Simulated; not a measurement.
# Y2AsN: a single-point run

Wanted: a converged single-point run for Y2AsN, and a check of what comes out. The structure is shown as the input types it. The cell is built on a prototype (ordering on rocksalt) and needn't be the phase found in nature.

Program: an electronic-structure code. Level of theory: density functional or hybrid calculation with the settings of its input, plane waves. These are calculated values, not measurements.

1 further run of the same task is left out (for a known fault of the program).

**1. The system as given**

The structure is trigonal, space group R-3m (No. 166). Conventional cell: a = 3.737 Å, b = 3.737 Å, c = 19.027 Å, α = 90.00°, β = 90.00°, γ = 120.00°. N (site symmetry -3m) is surrounded by 6 Y at 2.54 Å. As (site symmetry -3m) is surrounded by 6 Y at 2.82 Å. Y (site symmetry 3m) has 3 N at 2.54 Å and 3 As at 2.82 Å as nearest neighbours.

Coordinates:

```cif
data_structure
_symmetry_space_group_name_H-M 'P 1'
_symmetry_Int_Tables_number 1
_cell_length_a 6.6992
_cell_length_b 6.6992
_cell_length_c 6.6992
_cell_angle_alpha 32.388
_cell_angle_beta 32.388
_cell_angle_gamma 32.388
_cell_volume 76.69
loop_
_atom_site_label
_atom_site_type_symbol
_atom_site_fract_x
_atom_site_fract_y
_atom_site_fract_z
_atom_site_occupancy
N1 N 0.00000 0.00000 0.00000 1
As1 As 0.50000 0.50000 0.50000 1
Y1 Y 0.26251 0.26251 0.26251 1
Y2 Y 0.73749 0.73749 0.73749 1
```

**2. Running it**

Contents of input.yaml:

```yaml
crystal:
  lattice:
    - [1.8683493353, 1.0786919917, 6.3423112172]
    - [-1.8683493353, 1.0786919917, 6.3423112172]
    - [0.0, -2.1573839834, 6.3423112172]
  atoms:
    - { symbol: "N", position: [1.0, 0.0, 0.0] }
    - { symbol: As, position: [0.5, 0.5, 0.5] }
    - { symbol: "Y", position: [0.2625107609, 0.2625107609, 0.2625107609] }
    - { symbol: "Y", position: [0.7374892391, 0.7374892391, 0.7374892391] }
kpoints:
  mp_grid: { grid: [6, 6, 6] }
hamiltonian:
  xc: r2scan
scf:
  occupations: { method: cold, width: 1.5 }
  n_extra_bands: 5
output:
  forces: true
  stress: true
  eigenvalues: true
```

Run with:

```sh
dft run input.yaml --threads 4 --pin off --max-ram 3686MiB --backend cpu --events-out ev --progress --plain --runs-dir out
```

Q: Will this input give a usable result? If not, why, and what should change?

This run ends as converged. Convergence says nothing about whether the input makes sense.

Look at the input: scf.occupations.width is 1.5. A smearing this wide moves electrons out of filled levels into empty ones.

To check: set scf.occupations.width to 0.2.

Time and hardware: two timed runs behind this (inputs of 4 atoms) needed 3.4 s of wall time each, on 4 threads of Arm Neoverse V1. The hosts were shared with other jobs. The program was a development build.
